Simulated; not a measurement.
# HfGe (zincblende type): how the settings move a single-point run

How sensitive is a single-point run of HfGe (zincblende type) to its settings? A reference run comes first, then one run with altered input.

Computed with an electronic-structure code (reference: DFT, LDA, all-electron PAW with datasets made for the crystal, scalar-relativistic, unless a step's input says otherwise).

1 further run of the same task is left out (it didn't finish). Runs told in other sessions of the task aren't counted.

## Step 1: The starting structure

It takes space group F-43m (No. 216, cubic). Conventional cell: a = 5.290 Å, b = 5.290 Å, c = 5.290 Å, α = 90.00°, β = 90.00°, γ = 90.00°. Around Hf (site symmetry -43m) lie 4 Ge at 2.29 Å. Around Ge (site symmetry -43m) lie 4 Hf at 2.29 Å.

Coordinates:

```xyz
2
Lattice="0.0000 2.6451 2.6451 2.6451 0.0000 2.6451 2.6451 2.6451 0.0000" Properties=species:S:1:pos:R:3 pbc="T T T"
Hf    0.0000    0.0000    0.0000
Ge    1.3226    1.3226    1.3226
```

## Step 2: The reference run

input.yaml reads:

```yaml
crystal:
  lattice:
    - [0.0, 2.64514017, 2.64514017]
    - [2.64514017, 0.0, 2.64514017]
    - [2.64514017, 2.64514017, 0.0]
  atoms:
    - { symbol: Hf, position: [0.0, 0.0, 0.0] }
    - { symbol: Ge, position: [0.25, 0.25, 0.25] }
kpoints:
  mp_grid: { grid: [11, 11, 11] }
scf:
  occupations: { method: fermi_dirac, width: 0.05 }
hamiltonian:
  xc: lda
  pseudopotentials: { kind: all_electron, datasets: crystal }
output:
  forces: true
  stress: true
  eigenvalues: true
```

Launch:

```
> dft run input.yaml --threads 1 --pin off --max-ram 2048MiB --backend cpu --events-out ev --progress --plain --runs-dir out
```

From the output:

```text
[...]
Basis set: ecut = 440 eV, 749 PW (Γ)
[...]
k-points: 56 of 1331 (time reversal used)
[...]
SCF iter   1: F=—  HF=-467040.862459 eV  |F-HF|=—  |Δ(HF+E_count)|=         —  Δρ=6.05e-2  dr2=1.34e0  ethr=3.39e-3  ⟨swp⟩=2.5  Hψ=6399  notcnv=0
preconditioner: auto → Kerker (q_TF=auto, 2.764 Å⁻¹)  [metal: Δε(μ)=0.051 eV  Ē_g=19.561 eV  σ=0.050 eV  W_gap=0.25  n_scr=14 (ndim 8)  ℏωp=37.6 eV  f_vac=0.000  D(μ)=0.59/eV (n_scr^D=0)]
SCF iter   2: F=—  HF=-467040.505673 eV  |F-HF|=—  |Δ(HF+E_count)|=   3.57e-1  Δρ=3.54e-2  dr2=4.64e-1  ethr=3.34e-3  ⟨swp⟩=2.4  Hψ=2727  notcnv=0
[...]
SCF iter  10: F=—  HF=-467040.354323 eV  |F-HF|=—  |Δ(HF+E_count)|=   5.87e-8  Δρ=1.47e-5  dr2=9.82e-8  ethr=4.43e-9  ⟨swp⟩=3.0  Hψ=2702  notcnv=0  defer=1
SCF iter  11: F=-467040.354323 eV  HF=-467040.354323 eV  |F-HF|=2.21e-9  |Δ(HF+E_count)|=   2.62e-9  Δρ=3.46e-6  dr2=6.45e-9  ethr=2.46e-10  ⟨swp⟩=3.1  Hψ=2814  notcnv=0  defer=1
[...]
SCF converged after 11 iterations
Free energy (F): -467040.354323 eV
[...]
E sigma→0 (E₀):  -467040.352460 eV
[...]
Fermi energy:    17.745550 eV
[...]
  P = ⅓ Tr σ = 50.7420 GPa (507.420 kbar)
[...]
```

It took 35 s on 1 thread of Arm Neoverse V1, shared host; peak memory 0.73 GiB.

## Step 3: Changing settings: mp_grid.grid [14, 14, 14], preconditioner kerker, xc pbesol

Changes to input.yaml since step 2:

```diff
@@ -9,7 +9,8 @@
 kpoints:
-  mp_grid: { grid: [11, 11, 11] }
+  mp_grid: { grid: [14, 14, 14] }
 scf:
   occupations: { method: fermi_dirac, width: 0.05 }
+  mixing: { preconditioner: kerker }
 hamiltonian:
-  xc: lda
+  xc: pbesol
   pseudopotentials: { kind: all_electron, datasets: crystal }
```

Launch:

```
> dft run input.yaml --threads 1 --pin off --max-ram 2048MiB --backend cpu --events-out ev --progress --plain --runs-dir out
```

What it wrote:

```text
hamiltonian.pseudopotentials.datasets: crystal makes datasets for this crystal and solves the spheres of its atoms anew in each pass: cutoff 440.0 eV, the density's 1760.0 eV; for an error of 0.50 meV an atom under PBE, 1.0 meV for the cell; an energy difference from a run of another recipe may be off by several times the error for the cell, under r2SCAN by more, where some 0.1 meV an atom stays at smaller errors; Ge in spheres of 1.042 Å, 14 of its electrons in bands, 8 on its site; Hf in spheres of 1.244 Å, 26 of its electrons in bands; only band paths and densities of states list, in semicore columns, the levels of the semicore shells that are solved separately: 3s of Ge, 3p of Ge
Engine: dft
Pseudopotentials: kind: all_electron
Pseudopotential: Hf, paw, valence charge 26, recommended cutoff 440 eV (normal), Koelling and Harmon's equation, gaussian nucleus
Pseudopotential: Ge, paw, valence charge 22, recommended cutoff 440 eV (normal), Koelling and Harmon's equation, gaussian nucleus
Functional definition: PBEsol
  exchange = pbesol_x
  correlation = pbesol_c
Crystal: 2 atoms, lattice volume = 37.015 Å³
Basis set: ecut = 440 eV, 749 PW (Γ), exchange–correlation on 54×54×54 points (8 copies of the dense FFT grid, shifted against one another)
Bands: 24, of which v1, the nominal top of the filled ones, is band 20 counted from 1 (19 counted from 0)
Symmetry: 24 space group operations
Space group: F-43m (ITA 216), of the structure as read, at distance tolerance 3.3e-5 Å
k-points: 104 of 2744 (time reversal used)
Non-local potential: Hf, projectors of the file, l = 0: 2, l = 1: 2, l = 2: 1, l = 3: 2
Non-local potential: Ge, projectors of the file, l = 0: 1, l = 1: 1, l = 2: 2
PAW form: soft (Blöchl's): semilocal exchange-correlation on the pseudo side does not see the compensation charge
PAW one-centre angular grid: Hf, 590 points (default); XC on its mesh's 1791 points in the sphere
PAW one-centre angular grid: Ge, 590 points (default); XC on its mesh's 1819 points in the sphere
Initial density: superposition of atomic densities (neutral atoms: chi_scale 0, normalization atom)
Initial wavefunctions: pseudopotential atomic-orbital guess
Functional: x = pbesol(κ = 0.804, μ = 0.12345679012345678), c = pbesol(β = 0.046)
iter 1 solved again at ethr=2.86e-3 eV; its pass at ethr=1.00e-1 eV (dr2=1.15e0 eV) is discarded
SCF iter   1: F=—  HF=-467199.032275 eV  |F-HF|=—  |Δ(HF+E_count)|=         —  Δρ=5.53e-2  dr2=1.12e0  ethr=2.86e-3  ⟨swp⟩=2.6  Hψ=11829  notcnv=0
SCF iter   2: F=—  HF=-467198.833900 eV  |F-HF|=—  |Δ(HF+E_count)|=   1.98e-1  Δρ=3.40e-2  dr2=4.19e-1  ethr=2.81e-3  ⟨swp⟩=2.1  Hψ=5003  notcnv=0
iter 3 solved again at ethr=6.51e-5 eV; its pass at ethr=1.05e-3 eV (dr2=2.60e-2 eV) is discarded
SCF iter   3: F=—  HF=-467198.726656 eV  |F-HF|=—  |Δ(HF+E_count)|=   1.07e-1  Δρ=6.80e-3  dr2=2.51e-2  ethr=6.51e-5  ⟨swp⟩=2.0  Hψ=11180  notcnv=0  defer=3
SCF iter   4: F=—  HF=-467198.723132 eV  |F-HF|=—  |Δ(HF+E_count)|=   3.52e-3  Δρ=4.09e-3  dr2=8.78e-3  ethr=6.28e-5  ⟨swp⟩=3.1  Hψ=5971  notcnv=0  defer=5
SCF iter   5: F=—  HF=-467198.719036 eV  |F-HF|=—  |Δ(HF+E_count)|=   4.10e-3  Δρ=1.23e-3  dr2=9.91e-4  ethr=2.19e-5  ⟨swp⟩=3.1  Hψ=5528  notcnv=0  defer=6
SCF iter   6: F=—  HF=-467198.721066 eV  |F-HF|=—  |Δ(HF+E_count)|=   2.03e-3  Δρ=5.22e-4  dr2=1.51e-4  ethr=2.48e-6  ⟨swp⟩=3.1  Hψ=5749  notcnv=0  defer=5
SCF iter   7: F=—  HF=-467198.721114 eV  |F-HF|=—  |Δ(HF+E_count)|=   4.85e-5  Δρ=5.53e-4  dr2=7.51e-5  ethr=3.78e-7  ⟨swp⟩=3.1  Hψ=6866  notcnv=0  defer=3
SCF iter   8: F=—  HF=-467198.720948 eV  |F-HF|=—  |Δ(HF+E_count)|=   1.66e-4  Δρ=2.53e-4  dr2=2.02e-5  ethr=1.88e-7  ⟨swp⟩=3.1  Hψ=6324  notcnv=0  defer=3
SCF iter   9: F=—  HF=-467198.720935 eV  |F-HF|=—  |Δ(HF+E_count)|=   1.24e-5  Δρ=5.63e-5  dr2=1.41e-6  ethr=5.04e-8  ⟨swp⟩=3.0  Hψ=5958  notcnv=0  defer=2
SCF iter  10: F=—  HF=-467198.720936 eV  |F-HF|=—  |Δ(HF+E_count)|=   8.02e-8  Δρ=1.48e-5  dr2=9.54e-8  ethr=3.52e-9  ⟨swp⟩=3.0  Hψ=4985  notcnv=0  defer=1
SCF iter  11: F=-467198.720936 eV  HF=-467198.720936 eV  |F-HF|=1.05e-9  |Δ(HF+E_count)|=   1.94e-8  Δρ=2.73e-6  dr2=4.19e-9  ethr=2.38e-10  ⟨swp⟩=3.1  Hψ=5097  notcnv=0  defer=1
SCF 1 converged in 11 iterations: F = -467198.720936 eV  dr2 = 4.19e-9
  Residual-converged pass: ⟨swp⟩=3.4  Hψ=5536  notcnv=0  max |occ|·‖R‖ = 5.2e-6 eV (tolerance 5.3e-6 eV)  dr2=4.13e-9  dr2_onsite=1.11e-9  max |Δocc| = 1.1e-9
SCF converged after 11 iterations
Free energy (F): -467198.720936 eV
Harris-Foulkes:  -467198.720936 eV  (|F-HF|=1.05e-9)
Internal energy: -467198.716654 eV  (E = F + TS)
E sigma→0 (E₀):  -467198.718795 eV
Entropy (-TS):   -0.004282 eV (-2.141 meV/atom)
Past the cutoff: the bands carry plane waves up to 1.75 times it, of which those up to 1.5 times it add -0.000467 eV an atom, each by itself; the spheres take 0.000434 eV an atom off the energy for waves past 1.75 times it
By the cutoff:   a pressure is off by up to 0.009 GPa (1.2 times the spheres' own share and the shells' term, over an atom's volume, and 0.004 GPa: a bound that held against runs at twice the plane waves)
Past the cutoffs: a stress includes 0.0028 GPa for waves and charges beyond them, in addition to the slope of what the spheres take
In the spheres:  the bands' charges fall short by 2.3e-6 e at most (sound up to 1e-3), those of shells solved beside the bands by 3.8e-8 e (sound up to 5e-4)
Fermi energy:    17.901058 eV
--- Per-component energies (eV) ---
  The terms above E_closure are by the made datasets' own strengths, without shells solved beside the bands.
--- Forces (eV/Å), atoms counted from 1 ---
  atom   1  Hf     0.00000000    -0.00000000     0.00000000
  atom   2  Ge    -0.00000000    -0.00000000     0.00000000
  max |Σ_I F_I| component: 5.37e-16 eV/Å
--- Stress (GPa, compression-positive) ---
       54.997677      -0.000000      -0.000000
        0.000000      54.997677       0.000000
       -0.000000       0.000000      54.997677
  P = ⅓ Tr σ = 54.9977 GPa (549.977 kbar)
  It holds what live shells' own plane waves past their cutoff add
--- Band table (eV; the first three rows and the last of 104) ---
  k-point 0: bands = ["-43.5661", "-12.4759", "-12.4759", "-12.4759", "-5.9047", "-5.9047", "-5.8204", "-5.8204", "-5.8204", "6.2170", "6.4906", "6.4906", "6.4906", "6.5244", "6.5244", "6.5244", "7.2849", "15.6476", "15.6476", "15.6476", "19.9343", "19.9343"]
  k-point 1: bands = ["-43.5657", "-12.4836", "-12.4765", "-12.4765", "-5.9052", "-5.9052", "-5.8273", "-5.8215", "-5.8215", "6.2412", "6.4909", "6.4914", "6.4914", "6.5234", "6.5234", "6.5245", "7.3542", "15.5190", "15.6944", "15.6944", "19.8722", "19.8722"]
  k-point 2: bands = ["-43.5647", "-12.5051", "-12.4781", "-12.4781", "-5.9065", "-5.9065", "-5.8463", "-5.8247", "-5.8247", "6.2967", "6.4917", "6.4933", "6.4933", "6.5207", "6.5207", "6.5246", "7.5675", "15.2001", "15.8184", "15.8184", "19.7442", "19.7442"]
  k-point 103: bands = ["-43.5561", "-12.5896", "-12.5571", "-12.5123", "-5.9473", "-5.9338", "-5.9130", "-5.8906", "-5.8524", "6.4800", "6.4892", "6.5006", "6.5095", "6.5118", "6.5139", "6.5156", "10.1534", "14.2793", "15.6631", "17.1708", "18.3814", "20.5973"]
```

Wall time 64 s (1 thread of Arm Neoverse V1, shared host); peak memory 0.94 GiB.

A change of functional puts the total energy on another scale; the pressure goes from 50.7 to 55.0 GPa. The k-point mesh changed too. Cost: 64 s against 35 s.

## Step 4: All runs together

| run | ending | energy change | pressure (GPa) | gap (eV) | force (eV/Å) | cycles | time |
| --- | --- | --- | --- | --- | --- | --- | --- |
| reference | converged | - | 50.7 | 0.00 | 0.00 | 11 | 35 s |
| 1: mp_grid.grid [14, 14, 14], preconditioner kerker, xc pbesol | converged | not comparable | 55.0 | 0.00 | 0.00 | 11 | 64 s |

Residual by cycle in the longest SCF loop of each run; runs are numbered as in the table. The quantity is the density residual dr2, in eV.

| cycle | reference | run 1 |
| --- | --- | --- |
| 1 | 1.34 | 1.12 |
| 2 | 0.464 | 0.419 |
| 3 | 0.0324 | 0.0251 |
| 4 | 0.0082 | 0.00878 |
| 5 | 0.00131 | 9.9e-4 |
| 6 | 2.6e-4 | 1.5e-4 |
| 7 | 3.5e-5 | 7.5e-5 |
| 8 | 2.3e-5 | 2.0e-5 |
| 9 | 1.8e-6 | 1.4e-6 |
| 10 | 9.8e-8 | 9.5e-8 |
| 11 | 6.4e-9 | 4.2e-9 |

What this shows: After a change of functional the difference of the totals has no physical meaning; the pressure goes from 50.7 to 55.0 GPa. The k-point mesh changed too. Cost: 64 s against 35 s. The structure is not at rest: the sound run finds 51 GPa, so these are no properties of the relaxed crystal. 
